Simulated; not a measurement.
# BeGaN: a trial structure relaxed, part 4 of 4

The task: take a trial cell of BeGaN to zero force and stress.

DFT PBE, scalar-relativistic, plane waves, PAW.

**9. Outcome**

The summary covers parts 1 to 4. Changes of volume or cell count from the first structure of part 1.

```
                                                              quantity                                                                      value
                                symmetry at the end (tolerance 0.05 Å)                                               space group P4/nmm (No. 129)
                                                     conventional cell  a = 3.505 Å, b = 3.505 Å, c = 6.506 Å, α = 90.00°, β = 90.00°, γ = 90.00°
                                                                volume                                                              13.32 Å³/atom
energy over the elements (uncorrected; H, N, O, F and Cl as molecules)                                                              +0.90 eV/atom
                                                       gap on the mesh                                                               none (metal)
```

The space group P4/nmm (No. 129) is kept, and the volume per atom grows by 26.4 % from the first guess. The formation energy is positive, so the separate elements lie lower. No finished test with a distortion of lower symmetry is shown, so the end may be a saddle point. A spin-polarised run here lost its starting moments, which speaks against magnetism, though one start doesn't rule it out. Other magnetic orders were not searched.

Wall-clock times with 6 atoms in the input, where recorded: PBE single point (3 runs), 5.1 to 32 s each; PBE cell relaxation (2 runs), 83 s to 1.8 min each. They ran on one thread of AMD EPYC 7R43 (Zen 3). Launch command: `dft run input.yaml --threads 1 --pin off --max-ram 2048MiB --backend cpu --events-out ev --progress --plain --runs-dir out`. Each time covers all that its run computed. The hosts were shared with other jobs. The program was a development build.
